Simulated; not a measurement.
**Ge6MoW2: properties of a relaxed candidate**

The task, for Ge6MoW2: see whether it has a gap, which orbitals make up the states near it and how charge is shared, tighten the relaxation and test it by its phonons.

Method: DFT PBE, scalar-relativistic, plane waves, PAW.

1 further run of the same task is left out (it didn't finish).

### Step 1. The structure to begin with

The structure is orthorhombic, space group Fmmm (No. 69). Conventional cell: a = 4.724 Å, b = 8.288 Å, c = 14.176 Å, α = 90.00°, β = 90.00°, γ = 90.00°. Ge (site symmetry m) has 5 Ge at 2.69 to 2.78 Å and 1 Mo at 2.72 Å and 4 W at 2.72 to 2.80 Å as nearest neighbours. Ge (site symmetry m2m) has 5 Ge at 2.69 to 2.77 Å and 2 W at 2.71 Å and 3 Mo at 2.72 to 2.80 Å as nearest neighbours. Mo (site symmetry mmm) has 10 Ge at 2.72 to 2.80 Å as nearest neighbours. W (site symmetry mm2) is surrounded by 10 Ge at 2.71 to 2.80 Å.

As a file:

```xyz
9
Lattice="0.0000 4.1442 7.0879 2.3622 0.0000 7.0879 2.3622 4.1442 0.0000" Properties=species:S:1:pos:R:3 pbc="T T T"
Ge    2.3622    2.7993    2.3599
Ge    2.3622    2.7997    7.0879
Ge    2.3622    2.7993   11.8158
Ge    2.3622    5.4890    2.3599
Ge    2.3622    5.4886    7.0879
Ge    2.3622    5.4890   11.8158
Mo    0.0000    0.0000    0.0000
W     2.3622    4.1442    9.4460
W     2.3622    4.1442    4.7297
```

It is the end of an earlier relaxation with the same method, from a generated guess; it needn't be the stable form of this composition. At a tolerance of 0.05 Å it has space group Fmmm (No. 69); it has 15.42 Å³/atom, an uncorrected energy of +0.00 eV/atom over the elements.

### Step 2. Static run: bands, density of states and charges

Contents of input.yaml:

```yaml
crystal:
  lattice:
    - [0.0, 4.1441792, 7.0878524]
    - [2.3621601, 0.0, 7.0878524]
    - [2.3621601, 4.1441792, 0.0]
  atoms:
    - { symbol: Ge, position: [0.004218, 0.328738, 0.671262] }
    - { symbol: Ge, position: [0.337791, 0.662209, 0.337791] }
    - { symbol: Ge, position: [0.671262, 0.995782, 0.004218] }
    - { symbol: Ge, position: [0.328738, 0.004218, 0.995782] }
    - { symbol: Ge, position: [0.662209, 0.337791, 0.662209] }
    - { symbol: Ge, position: [0.995782, 0.671262, 0.328738] }
    - { symbol: Mo, position: [0.0, 0.0, 0.0] }
    - { symbol: W, position: [0.666352, 0.666352, 0.333648] }
    - { symbol: W, position: [0.333648, 0.333648, 0.666352] }
basis:
  ecutwfc: 420
kpoints:
  mp_grid: { grid: [10, 10, 10] }
  band_path:
    path:
      - [[0.0, 0.0, 0.0], [0.5, 0.0, 0.5], [1.0, 0.5, 0.5], [0.5, 0.5, 0.0], [0.0, 0.0, 0.0], [0.0, 0.35899051, 0.35899051]]
      - [[1.0, 0.64100949, 0.64100949], [1.0, 0.5, 0.5]]
      - [[0.5, 0.0, 0.5], [0.5, 0.19654354, 0.69654354]]
      - [[0.5, 0.80345646, 0.30345646], [0.5, 0.5, 0.0]]
    npoints: 14
hamiltonian:
  xc: pbe
scf:
  occupations: { method: gaussian, width: 0.1 }
  n_extra_bands: 22
output:
  forces: true
  stress: true
  eigenvalues: true
  populations: true
  dos: { projected: true, de: 0.02, nscf_kmesh: { grid: [12, 12, 12] } }
  bader: true
  write_density: true
  write_potential: true
  elf: true
  volumetric_format: npy
```

Run with:

```console
$ dft run input.yaml --threads 4 --pin off --max-ram 8192MiB --backend cpu --events-out ev --progress --plain --runs-dir out
```

Log:

```text
Warning: RAYON_NUM_THREADS=4 ignored (pool sized by the plan → 4); use --threads N
scf.n_extra_bands = 22 over 63 filled bands (N_el = 126.0): the run solves 85 bands
Engine: dft, aarch64-unknown-linux-gnu
Pseudopotentials: kind: paw
Pseudopotential: Ge, paw, valence charge 14, recommended cutoff 420 eV (normal), Ge.paw
Pseudopotential: Mo, paw, valence charge 14, recommended cutoff 420 eV (normal), Mo.paw
Pseudopotential: W, paw, valence charge 14, recommended cutoff 420 eV (normal), W.paw
Functional definition: PBE
  parameter kappa = 0.804
  parameter beta = 0.06672455060314922
  exchange = pbe_x(kappa = kappa, mu = beta*pi^2/3)
  correlation = pbe_c(beta = beta)
Crystal: 9 atoms, lattice volume = 138.769 Å³
Basis set: ecut = 420 eV, 2685 PW (Γ), exchange–correlation on 120×100×64 points (8 copies of the dense FFT grid, shifted against one another)
Bands: 85, of which v1, the nominal top of the filled ones, is band 63 counted from 1 (62 counted from 0)
Symmetry: 8 space group operations
Space group: Fmmm (ITA 69), of the structure as read, at distance tolerance 5.2e-5 Å
k-points: 171 of 1000
Non-local potential: Ge, projectors of the file, l = 0: 2, l = 1: 2, l = 2: 3, l = 3: 1
Non-local potential: Mo, projectors of the file, l = 0: 3, l = 1: 2, l = 2: 2, l = 3: 1
Non-local potential: W, projectors of the file, l = 0: 3, l = 1: 2, l = 2: 2, l = 3: 1
PAW form: soft (Blöchl's): semilocal exchange-correlation on the pseudo side does not see the compensation charge
PAW one-centre angular grid: Ge, 590 points (default); XC on 64 Gauss nodes
PAW one-centre angular grid: Mo, 590 points (default); XC on 64 Gauss nodes
PAW one-centre angular grid: W, 590 points (default); XC on 64 Gauss nodes
Initial density: superposition of atomic densities (neutral atoms: chi_scale 0, normalization atom), corrected by the library's trained network
Initial wavefunctions: pseudopotential atomic-orbital guess
Functional: x = pbe(κ = 0.804, μ = 0.2195149727645171), c = pbe(β = 0.06672455060314922)
SCF iter   1: F=—  HF=-51495.561536 eV  |F-HF|=—  |Δ(HF+E_count)|=         —  Δρ=3.41e-3  dr2=2.02e-2  ethr=1.77e-3  ⟨swp⟩=5.1  Hψ=58457  notcnv=0  defer=323
preconditioner: auto → Kerker (q_TF=auto, 2.685 Å⁻¹)  [metal: Δε(μ)=0.006 eV  Ē_g=21.065 eV  σ=0.100 eV  W_gap=0.03  n_scr=42 (ndim 8)  ℏωp=31.8 eV  f_vac=0.000  D(μ)=2.57/eV (n_scr^D=18)]
SCF iter   2: F=—  HF=-51495.561710 eV  |F-HF|=—  |Δ(HF+E_count)|=   1.74e-4  Δρ=1.96e-3  dr2=7.99e-3  ethr=1.60e-5  ⟨swp⟩=1.0  Hψ=16758  notcnv=0  defer=441
SCF iter   3: F=—  HF=-51495.561583 eV  |F-HF|=—  |Δ(HF+E_count)|=   1.27e-4  Δρ=3.30e-4  dr2=4.03e-4  ethr=6.34e-6  ⟨swp⟩=2.0  Hψ=14001  notcnv=0  defer=441
SCF iter   4: F=—  HF=-51495.561486 eV  |F-HF|=—  |Δ(HF+E_count)|=   9.67e-5  Δρ=1.36e-4  dr2=6.67e-5  ethr=3.20e-7  ⟨swp⟩=2.0  Hψ=20553  notcnv=0  defer=441
SCF iter   5: F=—  HF=-51495.561541 eV  |F-HF|=—  |Δ(HF+E_count)|=   5.49e-5  Δρ=5.76e-5  dr2=6.08e-6  ethr=5.30e-8  ⟨swp⟩=2.0  Hψ=20660  notcnv=0  defer=441
SCF iter   6: F=—  HF=-51495.561541 eV  |F-HF|=—  |Δ(HF+E_count)|=   2.74e-8  Δρ=1.15e-5  dr2=5.67e-7  ethr=4.83e-9  ⟨swp⟩=2.0  Hψ=14790  notcnv=0  defer=441
SCF iter   7: F=-51495.561541 eV  HF=-51495.561541 eV  |F-HF|=2.18e-8  |Δ(HF+E_count)|=   7.05e-8  Δρ=3.24e-6  dr2=3.03e-8  ethr=7.94e-11  ⟨swp⟩=12.5  Hψ=94235  notcnv=0
SCF 1 converged in 7 iterations: F = -51495.561541 eV  dr2 = 3.03e-8
NSCF: frozen V_eff on 116 k-points
NSCF: frozen V_eff on 280 k-points
SCF converged after 7 iterations
Free energy (F): -51495.561541 eV
Harris-Foulkes:  -51495.561541 eV  (|F-HF|=2.18e-8)
Internal energy: -51495.548372 eV  (E = F + TS)
E sigma→0 (E₀):  -51495.554957 eV
Entropy (-TS):   -0.013169 eV (-1.463 meV/atom)
Fermi energy:    17.057395 eV
--- Per-component energies (eV) ---
  E_band       = -621.136204
  E_kinetic    = 2020.019586
  E_local      = -13752.156331  (includes V_loc(G=0)·N_el)
  E_nonlocal   = 2659.682369
  E_hartree    = 5914.742816
  E_xc         = -1176.147560
  E_vxc        = -1102.121806  (∫ρ·V_xc dr)
  E_paw        = -32448.803515  (= ΣΔE_a)
  E_vpaw       = -2276.041693  (= ΣTr[D̂ρ^β])
  E_aug_tail   = 0.001836  (compensation charges beyond the density's cutoff)
  E_ewald      = -14712.887574
  E_smearing   = -0.013169  (= −TS)
  E_closure    = 0.000000  (closes the sum)
  Σ components = -51495.561541   (vs F -51495.561541, Δ=0.00e0)
--- Forces (eV/Å), atoms counted from 1 ---
  atom   1  Ge     0.00000000    -0.00000473    -0.00087635
  atom   2  Ge     0.00000000    -0.00039477     0.00000000
  atom   3  Ge     0.00000000    -0.00000473     0.00087635
  atom   4  Ge     0.00000000     0.00000473    -0.00087635
  atom   5  Ge     0.00000000     0.00039477     0.00000000
  atom   6  Ge     0.00000000     0.00000473     0.00087635
  atom   7  Mo     0.00000000     0.00000000     0.00000000
  atom   8  W      0.00000000     0.00000000     0.00179370
  atom   9  W      0.00000000     0.00000000    -0.00179370
  max |Σ_I F_I| component: 0.00e0 eV/Å
--- Stress (GPa, compression-positive) ---
       -0.008920       0.000000       0.000000
        0.000000       0.000335       0.000000
        0.000000       0.000000      -0.005074
  P = ⅓ Tr σ = -0.0046 GPa (-0.046 kbar)
--- Band table (eV; the first three rows and the last of 171) ---
  k-point 0: bands = ["-56.9213", "-56.9173", "-43.8608", "-21.2554", "-21.2530", "-21.1980", "-21.1933", "-21.1653", "-21.1530", "-18.0270", "-18.0151", "-17.9448", "-7.7242", "-7.7232", "-7.6832", "-7.6806", "-7.6682", "-7.6670", "-7.6645", "-7.6592", "-7.6514", "-7.6513", "-7.6476", "-7.6386", "-7.6376", "-7.6262", "-7.6211", "-7.6122", "-7.6114", "-7.6091", "-7.6067", "-7.5989", "-7.5977", "-7.5974", "-7.5953", "-7.5847", "-7.5773", "-7.5756", "-7.5719", "-7.5570", "-7.5359", "-7.5347", "3.3610", "6.1183", "6.2342", "10.7291", "10.7461", "10.9832", "11.2850", "11.4488", "11.6259", "11.7288", "12.1406", "14.3734", "14.4308", "14.4381", "14.7036", "14.7040", "14.8162", "14.8680", "15.0731", "15.2141", "17.6114", "19.5015", "19.6950", "19.8127", "19.8151", "19.9255", "20.0494", "20.2051", "20.4039", "20.4253", "20.4498", "20.4662", "20.5274", "20.5691", "20.9467", "21.2870", "21.3225", "22.0476", "22.1248", "22.1830", "24.3570", "24.4539", "24.5869"]
  k-point 1: bands = ["-56.9212", "-56.9174", "-43.8608", "-21.2565", "-21.2540", "-21.1972", "-21.1926", "-21.1651", "-21.1533", "-18.0269", "-18.0154", "-17.9449", "-7.7225", "-7.7217", "-7.6838", "-7.6792", "-7.6714", "-7.6706", "-7.6700", "-7.6646", "-7.6550", "-7.6492", "-7.6453", "-7.6409", "-7.6390", "-7.6318", "-7.6254", "-7.6078", "-7.6069", "-7.6055", "-7.6037", "-7.6017", "-7.5965", "-7.5946", "-7.5915", "-7.5819", "-7.5770", "-7.5731", "-7.5730", "-7.5565", "-7.5370", "-7.5355", "3.4667", "6.0356", "6.4818", "9.9200", "10.0499", "10.7290", "11.3193", "11.5706", "12.3301", "12.3723", "12.5287", "14.3226", "14.3608", "14.4086", "14.6122", "14.6883", "14.8827", "14.9187", "15.0463", "15.1554", "17.2954", "18.9425", "19.0897", "19.2363", "19.4900", "19.7538", "19.8785", "19.9992", "20.2532", "20.4889", "20.6342", "20.6820", "21.0018", "21.1984", "21.4321", "21.7640", "21.8421", "21.9195", "22.4732", "23.0244", "24.3275", "24.4219", "25.2110"]
  k-point 2: bands = ["-56.9209", "-56.9177", "-43.8607", "-21.2590", "-21.2565", "-21.1954", "-21.1910", "-21.1645", "-21.1545", "-18.0267", "-18.0164", "-17.9452", "-7.7179", "-7.7174", "-7.6873", "-7.6817", "-7.6788", "-7.6775", "-7.6752", "-7.6743", "-7.6629", "-7.6527", "-7.6485", "-7.6462", "-7.6419", "-7.6326", "-7.6289", "-7.6070", "-7.6041", "-7.5996", "-7.5971", "-7.5950", "-7.5931", "-7.5921", "-7.5837", "-7.5759", "-7.5754", "-7.5731", "-7.5677", "-7.5545", "-7.5399", "-7.5377", "3.7795", "6.0782", "6.9077", "8.8717", "9.1887", "10.2544", "11.3269", "11.7642", "12.6465", "13.1241", "13.2790", "14.1212", "14.3629", "14.4154", "14.5999", "14.6488", "15.0028", "15.0564", "15.1413", "15.2468", "16.5846", "18.1920", "18.2230", "18.7137", "19.1135", "19.3266", "19.4989", "19.9163", "20.5210", "20.6162", "20.7558", "20.9032", "21.2772", "21.5421", "22.0178", "22.2654", "22.9793", "23.2156", "23.4101", "24.2639", "24.3730", "24.5130", "26.4406"]
  k-point 170: bands = ["-56.9213", "-56.9173", "-43.8608", "-21.2559", "-21.2520", "-21.1975", "-21.1943", "-21.1649", "-21.1534", "-18.0271", "-18.0151", "-17.9448", "-7.7055", "-7.7014", "-7.6985", "-7.6852", "-7.6702", "-7.6656", "-7.6655", "-7.6624", "-7.6561", "-7.6518", "-7.6473", "-7.6387", "-7.6369", "-7.6354", "-7.6314", "-7.6133", "-7.6131", "-7.6082", "-7.6029", "-7.6026", "-7.5969", "-7.5928", "-7.5894", "-7.5797", "-7.5791", "-7.5740", "-7.5619", "-7.5551", "-7.5471", "-7.5420", "4.0542", "4.2634", "7.4566", "10.6741", "11.0133", "11.2871", "11.3088", "11.5586", "11.6833", "11.7314", "12.8666", "13.3565", "13.4547", "14.2981", "14.5220", "14.5407", "15.2590", "15.3552", "15.6886", "15.7130", "15.8252", "18.2652", "18.5531", "19.2358", "19.2564", "19.7972", "20.0571", "20.2618", "20.3951", "20.4748", "20.4804", "20.6814", "20.7467", "21.0550", "21.3026", "21.4213", "22.5812", "23.7472", "23.9850", "24.1800", "25.3560", "25.4177", "25.6448"]
--- Löwdin populations: 9 sites ---
  site symbol       q [e]
     0     Ge     14.0368
     1     Ge     14.0101
     2     Ge     14.0368
     3     Ge     14.0368
     4     Ge     14.0101
     5     Ge     14.0368
     6     Mo     13.9515
     7      W     13.7471
     8      W     13.7471
  spilling = 0.003071 (of n_electrons = 126.000000)
--- Bader charges: 9 sites ---
  site symbol  charge [e]  shift [e]
     0     Ge     -0.1558     0.0001
     1     Ge     -0.1593     0.0001
     2     Ge     -0.1558     0.0001
     3     Ge     -0.1558     0.0001
     4     Ge     -0.1593     0.0001
     5     Ge     -0.1558     0.0001
     6     Mo      0.3409     0.0001
     7      W      0.3005     0.0002
     8      W      0.3005     0.0002
  estimated error of the sums over rays = 9.5e-4 e
```

Wall time 1.8 min (4 threads of Arm Neoverse V1, shared host); peak memory 2.3 GiB.

By site:

```tsv
atom	Löwdin electrons	Bader charge (e)	Bader volume (Å³)
Ge1	14.04	-0.16	15.0
Ge2	14.01	-0.16	15.1
Ge3	14.04	-0.16	15.0
Ge4	14.04	-0.16	15.0
Ge5	14.01	-0.16	15.1
Ge6	14.04	-0.16	15.0
Mo7	13.95	+0.34	15.4
W8	13.75	+0.30	16.5
W9	13.75	+0.30	16.5
```

The Löwdin counts miss 0.39 of the 126 electrons, which the atomic orbitals do not span, so they are no charges.

bands.tsv at the labelled points (eV, zero at the Fermi level; the bands nearest the Fermi level):

| point | band 60 | band 61 | band 62 | band 63 | band 64 | band 65 | band 66 | band 67 |
| --- | --- | --- | --- | --- | --- | --- | --- | --- |
| Γ | -2.19 | -1.98 | -1.84 | 0.55 | 2.44 | 2.64 | 2.75 | 2.76 |
| Y | -1.68 | -0.53 | -0.53 | -0.46 | -0.46 | 0.59 | 0.87 | 0.97 |
| T | -1.13 | -1.09 | -0.62 | -0.51 | -0.09 | 0.07 | 0.99 | 1.26 |
| Z | -1.70 | -1.37 | -1.34 | -1.23 | 1.21 | 1.50 | 2.18 | 2.20 |
| Γ | -2.19 | -1.98 | -1.84 | 0.55 | 2.44 | 2.64 | 2.75 | 2.76 |
| Σ0 | -1.80 | -1.79 | -0.06 | -0.03 | 0.72 | 0.73 | 2.59 | 2.80 |
| U0 | -1.80 | -1.79 | -0.06 | -0.03 | 0.72 | 0.73 | 2.59 | 2.80 |
| T | -1.13 | -1.09 | -0.62 | -0.51 | -0.09 | 0.07 | 0.99 | 1.26 |
| Y | -1.68 | -0.53 | -0.53 | -0.46 | -0.46 | 0.59 | 0.87 | 0.97 |
| C0 | -1.31 | -1.19 | -1.10 | -0.56 | 0.14 | 1.19 | 1.83 | 1.93 |
| A0 | -1.31 | -1.19 | -1.10 | -0.56 | 0.14 | 1.19 | 1.83 | 1.93 |
| Z | -1.70 | -1.37 | -1.34 | -1.23 | 1.21 | 1.50 | 2.18 | 2.20 |

States per cell in windows of 1 eV, from dos.tsv and pdos.tsv (zero at the Fermi level):

| from | to | total | Ge 4s | Ge 4p | Mo 4d | W 5d |
| --- | --- | --- | --- | --- | --- | --- |
| -8 | -7 | 1.54 | 0.78 | 0.40 | 0.11 | 0.22 |
| -7 | -6 | 1.29 | 0.37 | 0.58 | 0.08 | 0.16 |
| -6 | -5 | 3.57 | 0.23 | 2.32 | 0.24 | 0.55 |
| -5 | -4 | 2.98 | 0.37 | 1.63 | 0.27 | 0.55 |
| -4 | -3 | 4.09 | 0.42 | 1.80 | 0.52 | 1.09 |
| -3 | -2 | 9.26 | 0.41 | 3.41 | 1.79 | 3.36 |
| -2 | -1 | 6.54 | 0.20 | 2.37 | 1.38 | 2.42 |
| -1 | 0 | 2.91 | 0.08 | 0.48 | 0.82 | 1.48 |
| 0 | 1 | 2.66 | 0.42 | 0.65 | 0.61 | 0.90 |
| 1 | 2 | 6.28 | 0.94 | 1.34 | 1.44 | 2.36 |
| 2 | 3 | 4.75 | 0.57 | 1.34 | 0.79 | 1.75 |
| 3 | 4 | 6.58 | 0.77 | 2.45 | 0.58 | 1.56 |
| 4 | 5 | 4.57 | 0.34 | 2.22 | 0.30 | 0.82 |
| 5 | 6 | 4.67 | 0.21 | 2.38 | 0.25 | 0.62 |

A further 94 or so states lie below the table's range.

Axes a, b and c in the maps are those of this run's conventional cell (a, b, c = 4.724, 8.288, 14.176 Å).

Density in a lattice plane of the grid's cell (edges 8.29 and 14.18 Å, at 0.000 of the third edge), which holds Ge and Mo and W.

Ten even steps from '0' (0.27 e/Å³) to '9' (41.25 e/Å³):
```
00000000000000
00000000000000
00510001000150
00100001000010
00000000000000
10000100010000
10001500051000
00000000000000
00000000000000
00910001000190
00000000000000
00000000000000
10001500051000
10000100010000
00000000000000
00100001000010
00510001000150
00000000000000
00000000000000
10001900091000
```
Columns run along the first of these edges and rows up along the second, over one cell in 14 and 20 even steps from the bottom left corner. Atoms in the plane (fractional): Ge at (0.34, 0.67), Ge at (0.84, 0.17), Ge at (0.34, 0.00), Ge at (0.84, 0.50), Ge at (0.34, 0.33), Ge at (0.84, 0.83), Ge at (0.16, 0.17), Ge at (0.66, 0.67), Ge at (0.16, 0.50), Ge at (0.66, 0.00), Ge at (0.16, 0.83), Ge at (0.66, 0.33), Mo at (0.00, 0.00), Mo at (0.50, 0.50), W at (0.00, 0.67), W at (0.50, 0.17), W at (0.00, 0.33), W at (0.50, 0.83).

ELF in the same plane.

Ten even steps from '0' (0.01) to '9' (0.71):
```
96464464644646
36556644466556
44017393937104
45137388837315
25755752575575
88373154513738
39371044401739
44665563655664
46446469646446
44007293927004
46446469646446
44665563655664
39371044401739
88373154513738
25755752575575
45137388837315
44017393937104
36556644466556
96464464644646
39270044400729
```
Columns run along the first of these edges and rows up along the second, over one cell in 14 and 20 even steps from the bottom left corner. Atoms in the plane (fractional): Ge at (0.34, 0.67), Ge at (0.84, 0.17), Ge at (0.34, 0.00), Ge at (0.84, 0.50), Ge at (0.34, 0.33), Ge at (0.84, 0.83), Ge at (0.16, 0.17), Ge at (0.66, 0.67), Ge at (0.16, 0.50), Ge at (0.66, 0.00), Ge at (0.16, 0.83), Ge at (0.66, 0.33), Mo at (0.00, 0.00), Mo at (0.50, 0.50), W at (0.00, 0.67), W at (0.50, 0.17), W at (0.00, 0.33), W at (0.50, 0.83).

Both are smooth fields of the valence electrons: close to the nuclei they are not physical.

Maxima of ELF outside the ion cores: 0.56 on the Ge–W line, 1.2 Å from Ge; 0.54 on the Ge–Mo line, 1.2 Å from Ge; 0.51 beside Ge, off the lines to its neighbours, 1.2 Å from Ge.

### Step 3. Changed: chi_scale 0.1

Contents of input.yaml:

```yaml
crystal:
  lattice:
    - [0.0, 4.1441792, 7.0878524]
    - [2.3621601, 0.0, 7.0878524]
    - [2.3621601, 4.1441792, 0.0]
  atoms:
    - { symbol: Ge, position: [0.004218, 0.328738, 0.671262] }
    - { symbol: Ge, position: [0.337791, 0.662209, 0.337791] }
    - { symbol: Ge, position: [0.671262, 0.995782, 0.004218] }
    - { symbol: Ge, position: [0.328738, 0.004218, 0.995782] }
    - { symbol: Ge, position: [0.662209, 0.337791, 0.662209] }
    - { symbol: Ge, position: [0.995782, 0.671262, 0.328738] }
    - { symbol: Mo, position: [0.0, 0.0, 0.0] }
    - { symbol: W, position: [0.666352, 0.666352, 0.333648] }
    - { symbol: W, position: [0.333648, 0.333648, 0.666352] }
basis:
  ecutwfc: 420
kpoints:
  mp_grid: { grid: [10, 10, 10] }
hamiltonian:
  xc: pbe
scf:
  occupations: { method: gaussian, width: 0.1 }
  initial_density: { chi_scale: 0.1 }
output:
  forces: true
  eigenvalues: true
  stress: true
```

Run with:

```console
$ dft run input.yaml --threads 4 --pin off --max-ram 8192MiB --backend cpu --events-out ev --progress --plain --runs-dir out
```

Log, shortened:

```text
Warning: RAYON_NUM_THREADS=4 ignored (pool sized by the plan → 4); use --threads N
[...]
[... 5 set-up lines as earlier in the session ...]
[...]
Crystal: 9 atoms, lattice volume = 138.769 Å³
[...]
  atom   5  Ge     0.00000000     0.00040588     0.00000000
  atom   6  Ge     0.00000000     0.00000422     0.00086133
  atom   7  Mo     0.00000000     0.00000000    -0.00000000
  atom   8  W      0.00000000     0.00000000     0.00185922
[...]
--- Stress (GPa, compression-positive) ---
       -0.008988       0.000000       0.000000
        0.000000       0.000437       0.000000
        0.000000       0.000000      -0.005179
  P = ⅓ Tr σ = -0.0046 GPa (-0.046 kbar)
--- Band table (eV; the first three rows and the last of 171) ---
[...]
```

It took 35 s on 4 threads of Arm Neoverse V1, shared host; peak memory 1.5 GiB.

```tsv
run	ending	energy change	pressure (GPa)	gap (eV)	force (eV/Å)	cycles	time
step 2	converged	0	0.0	0.00	0.00	7	1.8 min
variant	converged	0.0 meV/atom	0.0	0.00	0.00	10	35 s
```

With the changed start the energy agrees within 0.5 meV/atom.

[end of part 1 of 3]
